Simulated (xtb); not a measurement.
**CH6B2OS (SMILES BB(O)CS) at GFN1-xTB**

Wanted: an optimisation with harmonic vibrations of CH6B2OS. 

The results are computed with xtb 6.7.1.

2 further runs of the same task are left out: 2 set aside as unsound or not needed.

**1. The molecule**

The species is CH6B2OS (11 atoms), meant as a singlet with charge 0. SMILES: `BB(O)CS`. All atoms were displaced at random from a relaxed shape. The run starts from this shape.

Bond lengths: B1–B2 1.678 Å, B2–O3 1.278 Å, B2–C4 1.552 Å, C4–S5 1.976 Å, B1–H6 1.283 Å, B1–H7 1.020 Å, O3–H8 0.973 Å, C4–H9 1.098 Å, C4–H10 1.061 Å, S5–H11 1.284 Å. Some angles: B1–B2–O3 126.4°, B1–B2–C4 117.6°, O3–B2–C4 115.9°, B2–C4–S5 107.8°, B2–B1–H6 121.1°, B2–B1–H7 122.6°, B2–O3–H8 126.5°, B2–C4–H9 118.9°, B2–C4–H10 112.4°, S5–C4–H9 103.2°.

**2. An optimisation with harmonic vibrations at GFN1-xTB**

input.xyz reads:

```xyz
11

B     -0.137590     1.587840     0.125300
B      0.516580     0.098750    -0.286800
O      1.360090    -0.126470    -1.219530
C      0.129820    -1.124210     0.587020
S     -1.589700    -1.827110    -0.087630
H      0.509810     2.415070     0.862480
H     -1.055820     1.893360    -0.198550
H      1.631190     0.494380    -1.917940
H     -0.063330    -0.972880     1.657300
H      0.745180    -1.967380     0.397030
H     -2.189080    -0.706650     0.098400
```

Launch:

```sh
xtb input.xyz --ohess vtight --gfn1 --uhf 0 -P 1 > out.txt 2> xtb.err
```

The log of the run:

```text
* xtb version 6.7.1
   ID    Z sym.   atoms
    1    5 B      1, 2
    2    8 O      3
    3    6 C      4
    4   16 S      5
    5    1 H      6-11

           -------------------------------------------------
          |                Calculation Setup                |
           -------------------------------------------------

          program call               : xtb input.xyz --ohess vtight --gfn1 --uhf 0 -P 1
          coordinate file            : input.xyz
          omp threads                :                     1

########################################################################
[WARNING] Please study the warnings concerning your input carefully
-1- prog_main_parseArguments: The use of '--gfn1' is discouraged, please use '--gfn 1' next time
########################################################################

           -------------------------------------------------
          |                 G F N 1 - x T B                 |
           -------------------------------------------------

      * Hamiltonian:
        H0-scaling (s, p, d)           1.850000    2.250000    2.000000
        zeta-weighting                 0.000000
      * Dispersion:
        s8                             2.400000
        a1                             0.630000
        a2                             5.000000
        s9                             0.000000
      * Repulsion:
        kExp                           1.500000
        rExp                           1.000000
      * Coulomb:
        alpha                          2.000000
        third order                    atomic
        anisotropic                    false
      * Halogen bond correction:
        rad-scale                      1.300000
        damping                        0.440000

          ...................................................
          :                      SETUP                      :
          :.................................................:
          :  # basis functions                  38          :
          :  # atomic orbitals                  37          :
          :  # shells                           23          :
          :  # electrons                        28          :
          :  # halogen bonds                     0          :
          :  max. iterations                   250          :
          :  Hamiltonian                  GFN1-xTB          :
          :  restarted?                      false          :
          :  GBSA solvation                  false          :
          :  PC potential                    false          :
          :  electronic temp.          300.0000000     K    :
          :  accuracy                    1.0000000          :
          :  -> integral cutoff          0.2500000E+02      :
          :  -> integral neglect         0.1000000E-07      :
          :  -> SCF convergence          0.1000000E-05 Eh   :
          :  -> wf. convergence          0.2000000E-04 e    :
          :  Broyden damping             0.4000000          :
          :  net charge                          0          :
          :  unpaired electrons                  0          :
          ...................................................

 iter      E             dE          RMSdq      gap      omega  full diag
   1    -16.6687398 -0.166687E+02  0.742E+00    2.92       0.0  T
   2    -16.6977417 -0.290019E-01  0.445E+00    2.83       1.0  T
   3    -16.6981661 -0.424450E-03  0.676E-01    2.69       1.0  T
[... 6 lines of this table left out ...]
  10    -16.7003621 -0.411937E-10  0.499E-05    2.72     604.4  T

   *** convergence criteria satisfied after 10 iterations ***

         #    Occupation            Energy/Eh            Energy/eV
      -------------------------------------------------------------
         1        2.0000           -0.8418534             -22.9080
       ...           ...                  ...                  ...
         8        2.0000           -0.5290146             -14.3952
         9        2.0000           -0.5015764             -13.6486
        10        2.0000           -0.4915943             -13.3770
[... 8 lines of this table left out ...]
        19                         -0.1173824              -3.1941
       ...                                ...                  ...
        37                          0.8037845              21.8721
      -------------------------------------------------------------
                  HL-Gap            0.1000986 Eh            2.7238 eV
             Fermi-level           -0.3377059 Eh           -9.1894 eV

 SCC (total)                   0 d,  0 h,  0 min,  0.018 sec
 SCC setup                      ...        0 min,  0.000 sec (  1.935%)
 Dispersion                     ...        0 min,  0.000 sec (  0.355%)
 classical contributions        ...        0 min,  0.000 sec (  0.141%)
 integral evaluation            ...        0 min,  0.005 sec ( 24.920%)
 iterations                     ...        0 min,  0.005 sec ( 28.323%)
 molecular gradient             ...        0 min,  0.008 sec ( 42.756%)
 printout                       ...        0 min,  0.000 sec (  1.425%)

[... 3 lines left out ...]
         :: total energy             -16.520626792521 Eh    ::
[... 38 lines left out ...]
          :   energy convergence         0.1000000E-06 Eh   :
          :   grad. convergence          0.2000000E-03 Eh/α :
[... 26 lines left out ...]
 * total energy  :   -16.5206268 Eh     change       -0.1539036E-10 Eh
[... 18 lines left out ...]
 * total energy  :   -16.5525238 Eh     change       -0.3189705E-01 Eh
[... 18 lines left out ...]
 * total energy  :   -16.5573109 Eh     change       -0.4787040E-02 Eh
[... 18 lines left out ...]
 * total energy  :   -16.5575225 Eh     change       -0.2116009E-03 Eh
[... 17 lines left out ...]
 * total energy  :   -16.5578909 Eh     change       -0.3684314E-03 Eh
[... 17 lines left out ...]
 * total energy  :   -16.5579835 Eh     change       -0.9261278E-04 Eh
[... 18 lines left out ...]
 * total energy  :   -16.5580613 Eh     change       -0.7779570E-04 Eh
[... 17 lines left out ...]
 * total energy  :   -16.5580873 Eh     change       -0.2602554E-04 Eh
[... 17 lines left out ...]
 * total energy  :   -16.5581005 Eh     change       -0.1319756E-04 Eh
[... 17 lines left out ...]
 * total energy  :   -16.5581138 Eh     change       -0.1324347E-04 Eh
[... 17 lines left out ...]
 * total energy  :   -16.5581292 Eh     change       -0.1539937E-04 Eh
[... 17 lines left out ...]
 * total energy  :   -16.5581371 Eh     change       -0.7933654E-05 Eh
[... 16 lines left out ...]
 * total energy  :   -16.5581385 Eh     change       -0.1426117E-05 Eh
[... 16 lines left out ...]
 * total energy  :   -16.5581398 Eh     change       -0.1221947E-05 Eh
[... 16 lines left out ...]
 * total energy  :   -16.5581409 Eh     change       -0.1134190E-05 Eh
[... 16 lines left out ...]
 * total energy  :   -16.5581415 Eh     change       -0.6396455E-06 Eh
[... 16 lines left out ...]
 * total energy  :   -16.5581423 Eh     change       -0.7889430E-06 Eh
[... 16 lines left out ...]
 * total energy  :   -16.5581432 Eh     change       -0.8901340E-06 Eh
[... 15 lines left out ...]
 * total energy  :   -16.5581435 Eh     change       -0.3168744E-06 Eh
[... 15 lines left out ...]
 * total energy  :   -16.5581437 Eh     change       -0.1293046E-06 Eh
[... 25 lines left out ...]
 * total energy  :   -16.5581437 Eh     change       -0.6352400E-07 Eh
[... 4 lines left out ...]
   *** GEOMETRY OPTIMIZATION CONVERGED AFTER 21 ITERATIONS ***
[... 2 lines left out ...]
 total energy gain   :        -0.0375169 Eh      -23.5422 kcal/mol
[... 15 lines left out ...]
 final structure:
[... 38 lines left out ...]
          |                Final Singlepoint                |
[... 19 lines left out ...]
          :  -> SCF convergence          0.1000000E-05 Eh   :
          :  -> wf. convergence          0.2000000E-04 e    :
[... 10 lines left out ...]
   *** convergence criteria satisfied after 3 iterations ***
[... 28 lines left out ...]
         :: total energy             -16.558143733539 Eh    ::
[... 81 lines left out ...]
 dipole moment from electron density (au)
[... 14 lines left out ...]
 * 9 selected distances

     #   Z          #   Z                                           value/Å
     1   5 B        2   5 B                                       1.6434510 (max)
     2   5 B        3   8 O                                       1.3717824
     2   5 B        4   6 C                                       1.5851773
     1   5 B        6   1 H                                       1.1916416
     1   5 B        7   1 H                                       1.1915571
     3   8 O        8   1 H                                       0.9597168 (min)
     4   6 C        9   1 H                                       1.0888631
     4   6 C       10   1 H                                       1.0886088
     5  16 S       11   1 H                                       1.3296098

 * 7 distinct bonds (by element types)

   Z      Z             #   av. dist./Å        max./Å        min./Å
   1 H    5 B           2     1.1915994     1.1916416     1.1915571
   5 B    5 B           1     1.6434510     1.6434510     1.6434510
   1 H    6 C           2     1.0887359     1.0888631     1.0886088
   5 B    6 C           1     1.5851773     1.5851773     1.5851773
   1 H    8 O           1     0.9597168     0.9597168     0.9597168
   5 B    8 O           1     1.3717824     1.3717824     1.3717824
   1 H   16 S           1     1.3296098     1.3296098     1.3296098

           -------------------------------------------------
          |               Frequency Printout                |
           -------------------------------------------------
 projected vibrational frequencies (cm⁻¹)
eigval :       -0.00    -0.00    -0.00    -0.00    -0.00     0.00
eigval :       53.00    90.99   181.96   207.17   224.81   348.35
eigval :      358.03   569.19   698.50   724.56   758.41   779.09
eigval :      799.03   907.54   917.35  1081.48  1115.96  1157.21
eigval :     1213.14  1286.73  1434.03  2505.03  2530.18  2622.35
eigval :     3046.68  3082.75  3696.41
 reduced masses (amu)
   1: 14.42   2: 20.65   3: 13.87   4: 16.51   5: 24.70   6: 15.80   7: 17.91   8: 14.10
   9:  6.44  10:  5.10  11:  2.45  12:  9.15  13:  7.32  14:  2.93  15:  8.83  16:  6.66
  17: 11.11  18:  9.78  19:  4.89  20:  4.82  21:  4.24  22:  3.91  23:  5.47  24:  4.33
  25:  4.32  26: 10.39  27:  2.17  28:  1.50  29:  2.05  30:  1.95  31:  1.54  32:  2.05
  33:  1.88
 IR intensities (km·mol⁻¹)
   1:  0.24   2:  0.19   3:  0.50   4:  0.54   5:  0.14   6:  0.85   7: 30.49   8:  1.29
   9: 15.47  10: 12.60  11:  4.18  12: 22.57  13: 32.60  14:217.07  15: 14.79  16: 20.18
  17:  1.14  18: 12.24  19: 40.89  20: 75.65  21:109.71  22: 60.21  23: 60.93  24: 27.90
  25: 70.77  26:232.65  27:  8.79  28: 94.24  29:159.33  30:204.92  31: 15.97  32: 12.45
  33: 58.09
 Raman intensities (Ä⁴*amu⁻¹)
   1:  0.00   2:  0.00   3:  0.00   4:  0.00   5:  0.00   6:  0.00   7:  0.00   8:  0.00
   9:  0.00  10:  0.00  11:  0.00  12:  0.00  13:  0.00  14:  0.00  15:  0.00  16:  0.00
  17:  0.00  18:  0.00  19:  0.00  20:  0.00  21:  0.00  22:  0.00  23:  0.00  24:  0.00
  25:  0.00  26:  0.00  27:  0.00  28:  0.00  29:  0.00  30:  0.00  31:  0.00  32:  0.00
  33:  0.00
 output can be read by thermo (or use thermo option).
 writing <g98.out> molden fake output.
 recommended (thermochemical) frequency scaling factor: 1.0
           -------------------------------------------------
          |             Thermodynamic Functions             |
           -------------------------------------------------

c1  symmetry found (for desy threshold:  0.10E+00) used in thermo

          ...................................................
          :                      SETUP                      :
          :.................................................:
          :  # frequencies                          27      :
          :  # imaginary freq.                       0      :
          :  linear?                             false      :
          :  only rotor calc.                    false      :
          :  symmetry                               c1      :
          :  rotational number                       1      :
          :  scaling factor                  1.0000000      :
          :  rotor cutoff                   50.0000000 cm⁻¹ :
          :  imag. cutoff                  -20.0000000 cm⁻¹ :
          :.................................................:

    mode    ω/cm⁻¹     T·S(HO)/kcal·mol⁻¹    T·S(FR)/kcal·mol⁻¹   T·S(vib)
   ------------------------------------------------------------------------
       1     53.00    -1.40191 ( 55.81%)    -1.03872 ( 44.19%)    -1.24141
       2     90.99    -1.08488 ( 91.64%)    -0.87887 (  8.36%)    -1.06767
       3    181.96    -0.68819 ( 99.43%)    -0.67372 (  0.57%)    -0.68811
       4    207.17    -0.61672 ( 99.66%)    -0.63530 (  0.34%)    -0.61678
       5    224.81    -0.57246 ( 99.76%)    -0.61111 (  0.24%)    -0.57255
   ------------------------------------------------------------------------

   temp. (K)  partition function   enthalpy   heat capacity  entropy
                                   cal/mol     cal/K/mol   cal/K/mol   J/K/mol
 298.15  VIB   97.6                 3021.217     19.029     18.641
         ROT  0.152E+06              888.752      2.981     26.689
         INT  0.148E+08             3909.969     22.010     45.330
         TR   0.795E+27             1481.254      4.968     39.310
         TOT                        5391.2230    26.9778    84.6405   354.1358

       T/K    H(0)-H(T)+PV         H(T)/Eh          T*S/Eh         G(T)/Eh
   ------------------------------------------------------------------------
    298.15    0.859146E-02    0.823811E-01    0.402154E-01    0.421657E-01
   ------------------------------------------------------------------------

         :::::::::::::::::::::::::::::::::::::::::::::::::::::
         ::                  THERMODYNAMIC                  ::
         :::::::::::::::::::::::::::::::::::::::::::::::::::::
         :: total free energy         -16.515978057679 Eh   ::
         ::.................................................::
         :: total energy              -16.558143733539 Eh   ::
         :: zero point energy           0.073789638299 Eh   ::
         :: G(RRHO) w/o ZPVE           -0.031623962439 Eh   ::
         :: G(RRHO) contrib.            0.042165675860 Eh   ::
         :::::::::::::::::::::::::::::::::::::::::::::::::::::

optimized geometry written to: xtbopt.xyz

           -------------------------------------------------
          | TOTAL ENERGY              -16.558143733539 Eh   |
          | TOTAL ENTHALPY            -16.475762634551 Eh   |
          | TOTAL FREE ENERGY         -16.515978057679 Eh   |
          | GRADIENT NORM               0.000052588699 Eh/α |
          | HOMO-LUMO GAP               2.646981269378 eV   |
           -------------------------------------------------

------------------------------------------------------------------------
------------------------------------------------------------------------
 total:
 * wall-time:     0 d,  0 h,  0 min,  1.300 sec
 *  cpu-time:     0 d,  0 h,  0 min,  1.297 sec
 * ratio c/w:     0.998 speedup
 SCF:
 * wall-time:     0 d,  0 h,  0 min,  0.018 sec
 *  cpu-time:     0 d,  0 h,  0 min,  0.018 sec
 * ratio c/w:     0.968 speedup
 ANC optimizer:
 * wall-time:     0 d,  0 h,  0 min,  0.386 sec
 *  cpu-time:     0 d,  0 h,  0 min,  0.385 sec
 * ratio c/w:     0.999 speedup
 analytical hessian:
 * wall-time:     0 d,  0 h,  0 min,  0.883 sec
 *  cpu-time:     0 d,  0 h,  0 min,  0.881 sec
 * ratio c/w:     0.998 speedup
```

Standard error:

```text
normal termination of xtb
```

It also wrote vibspectrum:

```text
$vibrational spectrum
#  mode     symmetry     wave number   IR intensity    selection rules
#                         cm**(-1)      (km*mol⁻¹)        IR
     1                      -0.00         0.00000          -
     2                      -0.00         0.00000          -
     3                      -0.00         0.00000          -
     4                      -0.00         0.00000          -
     5                      -0.00         0.00000          -
     6                       0.00         0.00000          -
     7        a             53.00        30.48560         YES
     8        a             90.99         1.28999         YES
     9        a            181.96        15.47468         YES
    10        a            207.17        12.60438         YES
    11        a            224.81         4.17641         YES
    12        a            348.35        22.56575         YES
    13        a            358.03        32.60467         YES
    14        a            569.19       217.07412         YES
    15        a            698.50        14.78722         YES
    16        a            724.56        20.17723         YES
    17        a            758.41         1.14071         YES
    18        a            779.09        12.23734         YES
    19        a            799.03        40.89298         YES
    20        a            907.54        75.65400         YES
    21        a            917.35       109.70836         YES
    22        a           1081.48        60.21009         YES
    23        a           1115.96        60.92692         YES
    24        a           1157.21        27.90261         YES
    25        a           1213.14        70.76772         YES
    26        a           1286.73       232.64626         YES
    27        a           1434.03         8.79054         YES
    28        a           2505.03        94.23753         YES
    29        a           2530.18       159.33481         YES
    30        a           2622.35       204.92168         YES
    31        a           3046.68        15.96609         YES
    32        a           3082.75        12.44922         YES
    33        a           3696.41        58.08968         YES
$end
```

It also wrote xtbopt.xyz:

```text
11
 energy: -16.558143733539 gnorm: 0.000052589722 xtb: 6.7.1
B           -0.07887319677366        1.58603865444996        0.12634416473984
B            0.51352359897936        0.09834529154826       -0.24347373431082
O            1.35267541169959       -0.19758981669906       -1.28752028370614
C            0.09257095591214       -1.16483916326936        0.61672999721190
S           -1.41292665978423       -1.69531692457162       -0.27556883796580
H            0.55830224927066        2.38424966211593        0.74024657478871
H           -1.20646448393917        1.91502287821355       -0.07394416213370
H            1.56928332156988        0.51060973460251       -1.89792222810073
H           -0.13316188470628       -0.98812830667463        1.66717778084465
H            0.79129005665705       -1.99521117449053        0.53103975298704
H           -2.18907054128844       -0.68848005745070        0.11397188496148
```

It took 1.4 s on 1 thread of Intel Xeon at 2.70GHz, shared host.

**3. Results**

At GFN1-xTB:

| quantity | value |
| --- | --- |
| total energy at the end | -16.55814 Eh |
| dipole moment | 2.14 D |
| HOMO energy | -10.61 eV |
| LUMO energy | -7.96 eV |
| HOMO–LUMO gap | 2.65 eV |
| dispersion energy | -9.88 kJ/mol |
| lowest harmonic wavenumber | 53 cm⁻¹ |
| highest harmonic wavenumber | 3696 cm⁻¹ |
| zero-point energy | 193.7 kJ/mol |

**Reading.** At the final geometry: Bond lengths: B1–B2 1.643 Å, B2–O3 1.372 Å, B2–C4 1.585 Å, C4–S5 1.829 Å, B1–H6 1.192 Å, B1–H7 1.192 Å, O3–H8 0.960 Å, C4–H9 1.089 Å, C4–H10 1.089 Å, S5–H11 1.330 Å. Some angles: B1–B2–O3 125.9°, B1–B2–C4 120.2°, O3–B2–C4 113.8°, B2–C4–S5 100.7°, B2–B1–H6 122.0°, B2–B1–H7 123.6°, B2–O3–H8 117.6°, B2–C4–H9 116.7°, B2–C4–H10 113.2°, S5–C4–H9 110.3°. All 27 modes are real, so the shape is a minimum at this level. Mulliken charges run from -0.55 on O3 to +0.34 on H8.
